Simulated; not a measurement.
**A Si vacancy in beta-Si3N4, 41 atoms, charge 0**

Aim: the barrier for an atom's jump, from a relaxed start and a climbing-image band; single points by other levels frame it (PBEsol and HSE06).

Method: density functional theory, PAW datasets, plane waves.

## Step 1: The starting cell

41 atoms (17 Si, 24 N); a = 7.625 Å, b = 7.625 Å, c = 8.731 Å, α = 90.00°, β = 90.00°, γ = 120.00°. All atoms were shaken off their sites by about 0.02 Å along each axis; atoms next to an added one may be pushed further to make room. Defect site 1: (0.232, 0.406, 0.417).

Steps to follow: (2) PBEsol relaxation at the single k point (¼, ¼, ¼), on 1 × NVIDIA H100 80GB HBM3 with 4 threads of AMD EPYC 7R13; (3) HSE06 single point at the single k point (¼, ¼, ¼), on 1 × NVIDIA H100 80GB HBM3 with 4 threads of AMD EPYC 7R13; (4) PBEsol band at the single k point (¼, ¼, ¼), on 1 × NVIDIA H100 80GB HBM3 with 4 threads of AMD EPYC 7R13; (5) HSE06 single point at the single k point (¼, ¼, ¼), on 1 × NVIDIA H100 80GB HBM3 with 4 threads of AMD EPYC 7R13.

## Step 2: Relaxation of the positions (PBEsol)

The input, in.yaml:

```yaml
crystal:
  lattice:
    - [7.624715, 0.000000, 0.000000]
    - [-3.812357, 6.603197, 0.000000]
    - [0.000000, 0.000000, 8.731299]
  atoms:
    - { symbol: Si, position: [0.176295, 0.770547, 0.081016] }
    - { symbol: Si, position: [0.173834, 0.767983, 0.414858] }
    - { symbol: Si, position: [0.174242, 0.765175, 0.747398] }
    - { symbol: Si, position: [0.231474, 0.409450, 0.078321] }
    - { symbol: Si, position: [0.227187, 0.403503, 0.746497] }
    - { symbol: Si, position: [0.592535, 0.824986, 0.081442] }
    - { symbol: Si, position: [0.590776, 0.823802, 0.414913] }
    - { symbol: Si, position: [0.595366, 0.832723, 0.748823] }
    - { symbol: Si, position: [0.831177, 0.234173, 0.248917] }
    - { symbol: Si, position: [0.825842, 0.227231, 0.582542] }
    - { symbol: Si, position: [0.823559, 0.227928, 0.914552] }
    - { symbol: Si, position: [0.759981, 0.591161, 0.248816] }
    - { symbol: Si, position: [0.764110, 0.595006, 0.581775] }
    - { symbol: Si, position: [0.765007, 0.594804, 0.919073] }
    - { symbol: Si, position: [0.407016, 0.177656, 0.249222] }
    - { symbol: Si, position: [0.408170, 0.174901, 0.584296] }
    - { symbol: Si, position: [0.407105, 0.172215, 0.919367] }
    - { symbol: N, position: [0.337427, 0.666811, 0.078863] }
    - { symbol: N, position: [0.334272, 0.667415, 0.413013] }
    - { symbol: N, position: [0.328661, 0.668319, 0.748941] }
    - { symbol: N, position: [0.668636, 0.336392, 0.249132] }
    - { symbol: N, position: [0.665643, 0.329186, 0.583118] }
    - { symbol: N, position: [0.668012, 0.333200, 0.920969] }
    - { symbol: N, position: [0.329150, 0.033444, 0.084554] }
    - { symbol: N, position: [0.330638, 0.027446, 0.416095] }
    - { symbol: N, position: [0.338784, 0.032238, 0.751660] }
    - { symbol: N, position: [0.974233, 0.303936, 0.084969] }
    - { symbol: N, position: [0.971183, 0.300941, 0.415670] }
    - { symbol: N, position: [0.971988, 0.298179, 0.751507] }
    - { symbol: N, position: [0.699757, 0.672681, 0.084148] }
    - { symbol: N, position: [0.699258, 0.671407, 0.418871] }
    - { symbol: N, position: [0.697382, 0.667591, 0.748052] }
    - { symbol: N, position: [0.669826, 0.977328, 0.247684] }
    - { symbol: N, position: [0.668408, 0.970999, 0.583892] }
    - { symbol: N, position: [0.675306, 0.971934, 0.913387] }
    - { symbol: N, position: [0.024132, 0.695303, 0.251865] }
    - { symbol: N, position: [0.027744, 0.696675, 0.583500] }
    - { symbol: N, position: [0.028222, 0.694296, 0.913966] }
    - { symbol: N, position: [0.300404, 0.330244, 0.251362] }
    - { symbol: N, position: [0.301444, 0.328097, 0.580013] }
    - { symbol: N, position: [0.300435, 0.327399, 0.918004] }
  symmetry: { detect: false }
kpoints:
  mp_grid: { grid: [1, 1, 1], shift: [0.25, 0.25, 0.25] }
hamiltonian:
  xc: pbesol
scf:
  occupations: { method: fermi_dirac, width: 0.01 }
relax:
  f_tol: 0.03
  max_steps: 80
  escape_saddle: false
  adjacent_minimum: "off"
output:
  forces: true
  eigenvalues: true
  populations: true
```

Started as:

```console
$ dft run in.yaml --threads 4 --pin off --max-ram 42750MiB --runs-dir r --events-out ev --progress --plain --backend cuda --devices 0, --max-vram 37GiB
```

The program printed:

```text
Pseudopotentials: kind: paw
Functional definition: PBEsol
  exchange = pbesol_x
  correlation = pbesol_c
Crystal: 41 atoms, lattice volume = 439.599 Å³
Basis set: ecut = 420 eV, 8663 PW (Γ), exchange–correlation on 108×108×120 points (8 copies of the dense FFT grid, shifted against one another)
Bands: 135, of which v1, the nominal top of the filled ones, is band 94 counted from 1 (93 counted from 0)
Symmetry: 1 space group operations
k-points: 1
Non-local potential: Si, projectors of the file, l = 0: 2, l = 1: 2, l = 2: 2
Non-local potential: N, projectors of the file, l = 0: 2, l = 1: 2, l = 2: 1
PAW form: soft (Blöchl's): semilocal exchange-correlation on the pseudo side does not see the compensation charge
PAW frozen core: Si, regenerated for the run's functional, and the local potential with it (the file was generated under x = pbe(κ = 0.804, μ = 0.2195149727645171), c = pbe(β = 0.06672455060314922))
PAW frozen core: N, regenerated for the run's functional, and the local potential with it (the file was generated under x = pbe(κ = 0.804, μ = 0.2195149727645171), c = pbe(β = 0.06672455060314922))
PAW one-centre angular grid: Si, 110 points (default); XC on 64 Gauss nodes
PAW one-centre angular grid: N, 110 points (default); XC on 64 Gauss nodes
Initial density: superposition of atomic densities (neutral atoms: chi_scale 0, normalization atom), corrected by the library's trained network
Initial wavefunctions: pseudopotential atomic-orbital guess
Functional: x = pbesol(κ = 0.804, μ = 0.12345679012345678), c = pbesol(β = 0.046)
SCF iter   1: F=—  HF=-19686.728308 eV  |F-HF|=—  |Δ(HF+E_count)|=         —  Δρ=1.71e-2  dr2=1.66e0  ethr=1.77e-3  ⟨swp⟩=6.0  Hψ=632  notcnv=0  defer=22
preconditioner: auto → Resta (q_TF=auto, 2.368 Å⁻¹)  ε∞=4.1  [insulator: Δε(μ)=0.140 eV  Ē_g=13.700 eV  σ=0.010 eV  W_gap=1.00  n_scr=96 (ndim 8)  ℏωp=24.3 eV  f_vac=0.036  D(μ)=0.37/eV (n_scr^D=0)  ε∞_Penn≈4.1]
SCF iter   2: F=—  HF=-19686.941267 eV  |F-HF|=—  |Δ(HF+E_count)|=   2.13e-1  Δρ=3.80e-2  dr2=1.23e1  ethr=8.83e-4  ⟨swp⟩=2.0  Hψ=239  notcnv=0  defer=32  recentre
preconditioner: auto → LDOS  [insulator: Δε(μ)=0.050 eV  Ē_g=13.758 eV  σ=0.010 eV  W_gap=0.85  n_scr=96 (ndim 8)  ℏωp=24.3 eV  f_vac=0.036  D(μ)=28.16/eV (n_scr^D=290)  ε∞_Penn≈4.1  β→1.0]
SCF iter   3: F=—  HF=-19686.566452 eV  |F-HF|=—  |Δ(HF+E_count)|=   3.75e-1  Δρ=1.09e-2  dr2=6.71e-1  ethr=8.83e-4  ⟨swp⟩=2.0  Hψ=186  notcnv=0  defer=32
SCF iter   4: F=—  HF=-19686.482276 eV  |F-HF|=—  |Δ(HF+E_count)|=   8.42e-2  Δρ=1.03e-2  dr2=8.17e-1  ethr=3.57e-4  ⟨swp⟩=3.0  Hψ=239  notcnv=0  defer=32
SCF iter   5: F=—  HF=-19686.449131 eV  |F-HF|=—  |Δ(HF+E_count)|=   3.31e-2  Δρ=3.39e-3  dr2=4.69e-2  ethr=3.57e-4  ⟨swp⟩=1.0  Hψ=103  notcnv=0  defer=32
SCF iter   6: F=—  HF=-19686.446717 eV  |F-HF|=—  |Δ(HF+E_count)|=   2.41e-3  Δρ=1.39e-3  dr2=9.29e-3  ethr=2.50e-5  ⟨swp⟩=2.0  Hψ=106  notcnv=0  defer=32
SCF iter   7: F=—  HF=-19686.447210 eV  |F-HF|=—  |Δ(HF+E_count)|=   4.93e-4  Δρ=8.81e-4  dr2=2.99e-3  ethr=4.94e-6  ⟨swp⟩=1.0  Hψ=135  notcnv=0  defer=32
SCF iter   8: F=—  HF=-19686.447059 eV  |F-HF|=—  |Δ(HF+E_count)|=   1.51e-4  Δρ=5.60e-4  dr2=1.62e-3  ethr=1.59e-6  ⟨swp⟩=1.0  Hψ=103  notcnv=0  defer=32
SCF iter   9: F=—  HF=-19686.447020 eV  |F-HF|=—  |Δ(HF+E_count)|=   3.86e-5  Δρ=2.74e-4  dr2=3.45e-4  ethr=8.64e-7  ⟨swp⟩=1.0  Hψ=103  notcnv=0  defer=32
SCF iter  10: F=—  HF=-19686.447008 eV  |F-HF|=—  |Δ(HF+E_count)|=   1.18e-5  Δρ=1.53e-4  dr2=1.09e-4  ethr=1.84e-7  ⟨swp⟩=1.0  Hψ=103  notcnv=0  defer=32
SCF iter  11: F=—  HF=-19686.447005 eV  |F-HF|=—  |Δ(HF+E_count)|=   3.19e-6  Δρ=8.03e-5  dr2=2.68e-5  ethr=5.82e-8  ⟨swp⟩=1.0  Hψ=103  notcnv=0  defer=32
SCF iter  12: F=-19686.447001 eV  HF=-19686.447004 eV  |F-HF|=3.24e-6  |Δ(HF+E_count)|=   1.25e-6  Δρ=3.49e-5  dr2=4.85e-6  ethr=1.20e-8  ⟨swp⟩=16.0  Hψ=672  notcnv=0
SCF 1 converged in 12 iterations: F = -19686.447001 eV  dr2 = 4.85e-6
relax step   1: F+E_penalty+E_count = -19686.44700071 eV  Δ(F+E_penalty+E_count) = +0.000e0 eV  max|allowed force component| = 2.590e0 eV/Å  Δτ_max = 0.0000 Å  (12 SCF iters, dr2 threshold 2.25e-5 eV, accepted)
Initial density: handed on by an earlier stage of this run
Initial wavefunctions: those handed on with the density
iter 1 solved again at ethr=3.92e-4 eV; its pass at ethr=3.10e-3 eV (dr2=7.36e-1 eV) is discarded
SCF iter   1: F=—  HF=-19687.116082 eV  |F-HF|=—  |Δ(HF+E_count)|=         —  Δρ=1.05e-2  dr2=7.63e-1  ethr=3.92e-4  ⟨swp⟩=1.0  Hψ=409  notcnv=0  defer=32
preconditioner: auto → LDOS  [insulator: Δε(μ)=0.072 eV  Ē_g=13.797 eV  σ=0.010 eV  W_gap=0.95  n_scr=96 (ndim 8)  ℏωp=24.3 eV  f_vac=0.035  D(μ)=10.20/eV (n_scr^D=70)  ε∞_Penn≈4.1  β→1.0]
SCF iter   2: F=—  HF=-19687.082406 eV  |F-HF|=—  |Δ(HF+E_count)|=   3.37e-2  Δρ=1.00e-2  dr2=3.70e-1  ethr=3.92e-4  ⟨swp⟩=2.0  Hψ=183  notcnv=0  defer=32
SCF iter   3: F=—  HF=-19687.055931 eV  |F-HF|=—  |Δ(HF+E_count)|=   2.65e-2  Δρ=6.61e-3  dr2=1.81e-1  ethr=1.97e-4  ⟨swp⟩=3.0  Hψ=185  notcnv=0  defer=32
SCF iter   4: F=—  HF=-19687.046063 eV  |F-HF|=—  |Δ(HF+E_count)|=   9.87e-3  Δρ=2.48e-3  dr2=1.90e-2  ethr=9.64e-5  ⟨swp⟩=1.0  Hψ=103  notcnv=0  defer=32
SCF iter   5: F=—  HF=-19687.045922 eV  |F-HF|=—  |Δ(HF+E_count)|=   1.40e-4  Δρ=1.46e-3  dr2=1.05e-2  ethr=1.01e-5  ⟨swp⟩=2.0  Hψ=136  notcnv=0  defer=32
[... from here the SCF cycle lines were not kept, up to the last twenty ...]
relax step   2: F+E_penalty+E_count = -19687.04551195 eV  Δ(F+E_penalty+E_count) = -5.985e-1 eV  max|allowed force component| = 1.904e0 eV/Å  Δτ_max = 0.0524 Å  (9 SCF iters, dr2 threshold 1.00e-4 eV, accepted)
preconditioner: auto → LDOS  [insulator: Δε(μ)=0.075 eV  Ē_g=13.846 eV  σ=0.010 eV  W_gap=0.95  n_scr=96 (ndim 8)  ℏωp=24.3 eV  f_vac=0.035  D(μ)=9.15/eV (n_scr^D=58)  ε∞_Penn≈4.1  β→1.0]
preconditioner: auto → Resta (q_TF=auto, 2.368 Å⁻¹)  ε∞=4.1  [insulator: Δε(μ)=0.121 eV  Ē_g=13.847 eV  σ=0.010 eV  W_gap=1.00  n_scr=96 (ndim 8)  ℏωp=24.3 eV  f_vac=0.036  D(μ)=0.93/eV (n_scr^D=0)  ε∞_Penn≈4.1  β→0.5]
relax step   3: F+E_penalty+E_count = -19687.46109758 eV  Δ(F+E_penalty+E_count) = -4.156e-1 eV  max|allowed force component| = 3.366e-1 eV/Å  Δτ_max = 0.0932 Å  (11 SCF iters, dr2 threshold 1.00e-4 eV, accepted)
[... 2 lines left out ...]
relax step   4: F+E_penalty+E_count = -19687.45700094 eV  Δ(F+E_penalty+E_count) = +4.097e-3 eV  max|allowed force component| = 2.542e-1 eV/Å  Δτ_max = 0.0855 Å  (11 SCF iters, dr2 threshold 7.08e-6 eV, rejected (line search))
[... 1 line left out ...]
relax step   5: F+E_penalty+E_count = -19687.47651126 eV  Δ(F+E_penalty+E_count) = -1.541e-2 eV  max|allowed force component| = 4.520e-2 eV/Å  Δτ_max = 0.0417 Å  (10 SCF iters, accepted)
[... 10 lines left out ...]
relax step   6: F+E_penalty+E_count = -19687.47576822 eV  Δ(F+E_penalty+E_count) = +7.430e-4 eV  max|allowed force component| = 7.305e-2 eV/Å  Δτ_max = 0.0338 Å  (14 SCF iters, rejected (line search))
SCF iter   1: F=—  HF=-19687.481589 eV  |F-HF|=—  |Δ(HF+E_count)|=         —  Δρ=2.27e-3  dr2=1.99e-2  ethr=2.83e-4  ⟨swp⟩=2.0  Hψ=194  notcnv=0  defer=32
preconditioner: auto → LDOS  [insulator: Δε(μ)=0.094 eV  Ē_g=13.836 eV  σ=0.010 eV  W_gap=0.98  n_scr=96 (ndim 8)  ℏωp=24.3 eV  f_vac=0.035  D(μ)=3.66/eV (n_scr^D=20)  ε∞_Penn≈4.1  β→1.0]
SCF iter   2: F=—  HF=-19687.484199 eV  |F-HF|=—  |Δ(HF+E_count)|=   2.61e-3  Δρ=4.66e-3  dr2=8.13e-2  ethr=1.06e-5  ⟨swp⟩=3.0  Hψ=246  notcnv=0  defer=32
SCF iter   3: F=—  HF=-19687.480053 eV  |F-HF|=—  |Δ(HF+E_count)|=   4.15e-3  Δρ=3.14e-3  dr2=3.63e-2  ethr=1.06e-5  ⟨swp⟩=2.0  Hψ=186  notcnv=0  defer=32
SCF iter   4: F=—  HF=-19687.477755 eV  |F-HF|=—  |Δ(HF+E_count)|=   2.30e-3  Δρ=8.65e-4  dr2=2.59e-3  ethr=1.06e-5  ⟨swp⟩=1.0  Hψ=103  notcnv=0  defer=32
SCF iter   5: F=—  HF=-19687.477079 eV  |F-HF|=—  |Δ(HF+E_count)|=   6.76e-4  Δρ=2.78e-4  dr2=3.35e-4  ethr=1.38e-6  ⟨swp⟩=1.0  Hψ=103  notcnv=0  defer=32
SCF iter   6: F=—  HF=-19687.478539 eV  |F-HF|=—  |Δ(HF+E_count)|=   1.46e-3  Δρ=7.77e-5  dr2=1.74e-5  ethr=1.78e-7  ⟨swp⟩=1.0  Hψ=103  notcnv=0  defer=32
SCF iter   7: F=—  HF=-19687.478162 eV  |F-HF|=—  |Δ(HF+E_count)|=   3.76e-4  Δρ=2.51e-5  dr2=1.71e-6  ethr=9.27e-9  ⟨swp⟩=2.0  Hψ=177  notcnv=0  defer=32
SCF iter   8: F=—  HF=-19687.478162 eV  |F-HF|=—  |Δ(HF+E_count)|=   5.52e-8  Δρ=7.87e-6  dr2=1.93e-7  ethr=9.08e-10  ⟨swp⟩=1.0  Hψ=103  notcnv=0  defer=32
SCF iter   9: F=-19687.478162 eV  HF=-19687.478162 eV  |F-HF|=1.14e-8  |Δ(HF+E_count)|=   5.93e-8  Δρ=2.99e-6  dr2=3.34e-8  ethr=5.32e-11  ⟨swp⟩=13.0  Hψ=692  notcnv=0
SCF 7 converged in 9 iterations: F = -19687.478162 eV  dr2 = 3.34e-8
relax step   7: F+E_penalty+E_count = -19687.47816245 eV  Δ(F+E_penalty+E_count) = -1.651e-3 eV  max|allowed force component| = 1.772e-2 eV/Å  Δτ_max = 0.0164 Å  (9 SCF iters, accepted)
SCF converged after 9 iterations
Free energy (F): -19687.478162 eV
Harris-Foulkes:  -19687.478162 eV  (|F-HF|=1.14e-8)
Internal energy: -19687.476002 eV  (E = F + TS)
E sigma→0 (E₀):  -19687.477082 eV
Entropy (-TS):   -0.002160 eV (-0.053 meV/atom)
Fermi energy:    7.211340 eV
--- Per-component energies (eV) ---
  E_band       = 64.205265
  E_kinetic    = 3970.543151
  E_local      = -6552.098285  (includes V_loc(G=0)·N_el)
  E_nonlocal   = 1516.974680
  E_hartree    = 2154.980991
  E_xc         = -2390.458333
  E_vxc        = -2663.394567  (∫ρ·V_xc dr)
  E_paw        = -11435.263999  (= ΣΔE_a)
  E_vpaw       = -517.783789  (= ΣTr[D̂ρ^β])
  E_aug_tail   = 0.002380  (compensation charges beyond the density's cutoff)
  E_ewald      = -6953.367489
  E_core_change = 1.210903  (= ΣΔE_core)
  E_smearing   = -0.002160  (= −TS)
  E_closure    = 0.000000  (closes the sum)
  Σ components = -19687.478162   (vs F -19687.478162, Δ=0.00e0)
--- Forces (eV/Å), atoms counted from 1 ---
  atom   1  Si    -0.00507797    -0.00027048     0.00002731
  atom   2  Si    -0.01442906    -0.00179223     0.00550731
  atom   3  Si    -0.00486007     0.00276577    -0.00222076
  atom   4  Si    -0.00802307    -0.00980993     0.00268242
  atom   5  Si    -0.00552569    -0.00074919     0.00427805
  atom   6  Si     0.00814616    -0.01207638    -0.00705199
  atom   7  Si     0.00521192    -0.01167590     0.00192459
  atom   8  Si     0.00529857    -0.00625060     0.00467577
  atom   9  Si     0.01134866     0.00104115    -0.00911353
  atom  10  Si     0.00534485    -0.00150866     0.00934039
  atom  11  Si     0.00655868     0.00573649     0.00099461
  atom  12  Si    -0.00148101     0.00452793     0.00076253
  atom  13  Si     0.00643787     0.01289989    -0.00260912
  atom  14  Si    -0.00480828     0.00883614     0.00311926
  atom  15  Si    -0.01620961    -0.01253828     0.00009859
  atom  16  Si    -0.00513166    -0.00489336    -0.00456590
  atom  17  Si    -0.00012533    -0.00888235    -0.00133550
  atom  18  N      0.00408830    -0.00512157    -0.00263252
  atom  19  N      0.01414338    -0.00380117     0.00186453
  atom  20  N      0.00744191    -0.00351969     0.00211928
  atom  21  N      0.00805671     0.01464522     0.00376179
  atom  22  N     -0.00082398     0.00218086    -0.00185801
  atom  23  N     -0.00577048    -0.00108940     0.00045967
  atom  24  N      0.00028465    -0.00319348    -0.00985745
  atom  25  N      0.00152114    -0.00056044     0.00565946
  atom  26  N     -0.00550619    -0.00002359     0.00305020
  atom  27  N      0.01701020     0.00526750     0.01233413
  atom  28  N     -0.01007191     0.01269942    -0.00951557
  atom  29  N      0.01772212     0.00532705    -0.00405210
  atom  30  N     -0.00376070     0.00693040     0.00025661
  atom  31  N      0.00067603     0.00069684    -0.00150625
  atom  32  N     -0.01040515     0.00744827    -0.00125564
  atom  33  N      0.01034027    -0.00081059     0.00542566
  atom  34  N      0.01018664    -0.00820133    -0.00254712
  atom  35  N      0.00219032    -0.00682940    -0.00057505
  atom  36  N     -0.01177370    -0.00143509     0.00402202
  atom  37  N     -0.00824875    -0.00058571    -0.00618452
  atom  38  N      0.00494711     0.00015426    -0.00015878
  atom  39  N     -0.01090819     0.01555045    -0.00094047
  atom  40  N     -0.01045766    -0.00417537    -0.00382488
  atom  41  N     -0.00354625     0.00306308    -0.00058339
  max |Σ_I F_I| component: 2.44e-5 eV/Å
--- Band table (eV) ---
  k-point 0: bands = [... 82 lower levels ..., "6.0378", "6.1388", "6.2807", "6.3170", "6.4301", "6.4983", "6.6505", "6.7286", "6.8502", "6.8816", "7.0429", "7.1649", "7.2577", "7.3668", "12.4704", "12.5456", "12.6616", "12.7429", "12.8871", "12.9653", "13.1310", "13.3419", "13.3958", "13.4563", ... 29 higher levels ...]
--- Relaxed structure (7 steps of the walk, 5 accepted, 0 SCFs on fresh bases) ---
  F+E_penalty+E_count = -19687.47816245 eV   max|allowed force component| = 1.772e-2 eV/Å
  atoms:
    - { symbol: Si, position: [0.17295650428282514, 0.7674597482517908, 0.08235049466264494] }
    - { symbol: Si, position: [0.16889382438884193, 0.7601244178391373, 0.4170840545567404] }
[... 1 atom left out ...]
    - { symbol: Si, position: [0.23016190284917645, 0.405446021917288, 0.08595053093200003] }
    - { symbol: Si, position: [0.22876712522022247, 0.40664090518855195, 0.7441333297846107] }
[... 1 atom left out ...]
    - { symbol: Si, position: [0.59553499634531, 0.8224854344680542, 0.41744226455244476] }
[... 1 atom left out ...]
    - { symbol: Si, position: [0.8294176972748586, 0.22958119365992552, 0.2508454698079342] }
[... 9 atoms left out ...]
    - { symbol: N, position: [0.3368763439439976, 0.6728841440067586, 0.4222949517543571] }
[... 8 atoms left out ...]
    - { symbol: N, position: [0.9587234733508672, 0.3120740967650775, 0.41725828107404866] }
[... 10 atoms left out ...]
    - { symbol: N, position: [0.3112514554279114, 0.32860482344358516, 0.236582496911106] }
    - { symbol: N, position: [0.3052829557311615, 0.3326947444851629, 0.5880682600209367] }
[... 1 atom left out; the next input holds them all, rounded ...]
--- Löwdin populations: 41 sites ---
  site symbol       q [e]
     0     Si      2.5793
     1     Si      2.5920
     2     Si      2.5793
     3     Si      2.5843
     4     Si      2.5833
     5     Si      2.5730
     6     Si      2.5839
     7     Si      2.5724
     8     Si      2.5929
     9     Si      2.5901
    10     Si      2.5788
    11     Si      2.5705
    12     Si      2.5688
    13     Si      2.5767
    14     Si      2.5873
    15     Si      2.5922
    16     Si      2.5771
    17      N      5.9212
    18      N      5.6566
    19      N      5.8990
    20      N      5.9060
    21      N      5.8925
    22      N      5.9198
    23      N      5.9226
    24      N      5.8874
    25      N      5.9344
    26      N      5.9438
    27      N      5.7301
    28      N      5.9520
    29      N      5.9372
    30      N      5.9250
    31      N      5.9361
    32      N      5.9325
    33      N      5.9465
    34      N      5.9468
    35      N      5.9346
    36      N      5.9407
    37      N      5.9475
    38      N      5.7492
    39      N      5.7321
    40      N      5.9251
  spilling = 0.014359 (of n_electrons = 188.000000)
```

Run time: 14 s. Hardware: 1 × NVIDIA H100 80GB HBM3 with 4 threads of AMD EPYC 7R13, shared host; peak host memory 1.3 GiB.

The walk:

| accepted step | energy change (eV) | largest force component (eV/Å) | SCF cycles |
| --- | --- | --- | --- |
| 1 | 0.000 | 2.590 | 12 |
| 2 | -0.599 | 1.904 | 9 |
| 3 | -1.014 | 0.337 | 11 |
| 4 | -1.030 | 0.045 | 10 |
| 5 | -1.031 | 0.018 | 9 |

Largest shifts, less the median shift:

| atom | shift (Å) | dx | dy | dz |
| --- | --- | --- | --- | --- |
| N28 | 0.160 | -0.141 | 0.074 | 0.009 |
| N39 | 0.159 | 0.085 | -0.010 | -0.134 |
| N33 | 0.086 | 0.046 | -0.072 | 0.007 |
| N19 | 0.085 | -0.005 | 0.037 | 0.076 |
| N24 | 0.080 | 0.059 | -0.032 | -0.044 |
| N41 | 0.074 | -0.035 | 0.053 | -0.037 |
| Si17 | 0.074 | -0.049 | 0.035 | -0.042 |
| N40 | 0.073 | 0.008 | 0.031 | 0.066 |

Neighbours of the vacant site, before and after:

| atom | before (Å) | after (Å) | own shift (Å) |
| --- | --- | --- | --- |
| N19 | 1.738 | 1.774 | 0.089 |
| N40 | 1.727 | 1.782 | 0.077 |
| N28 | 1.736 | 1.836 | 0.156 |
| N39 | 1.729 | 1.882 | 0.157 |
| Si5 | 2.880 | 2.859 | 0.029 |
| Si4 | 2.954 | 2.888 | 0.072 |
| Si2 | 3.006 | 2.969 | 0.056 |
| Si7 | 2.983 | 2.991 | 0.048 |

Spacing of the frontier levels at the single k point (¼, ¼, ¼): 0.09 eV (7.165 to 7.258 eV). This point lies off Γ, so the spacing can exceed the gap by much.

(Continued in part 2 of 4.)
